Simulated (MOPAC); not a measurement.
# Si3H7O (SMILES [SiH3]O[SiH][SiH3]) at AM1, part 2 of 2

MOPAC 23.2.5. Earlier steps stand in the parts before.

## Step 4: Outcome

What follows sums up all 2 parts.

Level: AM1.

| quantity | value |
| --- | --- |
| run 1, AM1: total energy at the end | -24.52504 Eh |
| run 1, AM1: dipole moment | 1.18 D |
| run 1, AM1: HOMO energy (over α and β) | -8.36 eV |
| run 1, AM1: LUMO energy (over α and β) | -0.85 eV |
| run 1, AM1: heat of formation | -45.7 kcal/mol |
| run 1, AM1: ⟨S²⟩ | 0.764 |
| singlet cation: total energy at the end | -24.25550 Eh |
| singlet cation: HOMO energy | -15.05 eV |
| singlet cation: LUMO energy | -6.52 eV |
| singlet cation: HOMO–LUMO gap | 8.53 eV |
| singlet cation: heat of formation | 123.4 kcal/mol |
| adiabatic ionisation energy (to the singlet cation, no zero-point term) | 7.335 eV |

The adiabatic ionisation energy (to the singlet cation, no zero-point term) is 7.33 eV (708 kJ/mol). The optimisation (run 1, AM1) took 103 steps and changed the energy by -0.429 eV. The optimisation (singlet cation) took 92 steps and changed the energy by -0.586 eV.

Time and hardware: of two timed runs behind this (inputs of 11 atoms), the shorter took 0.1 s of wall time and the longer 0.16 s, on one thread of Intel Xeon 6975P-C (Granite Rapids). Launch command of the longer: `mopac calc.mop`. The hosts were shared, so the times are rough.
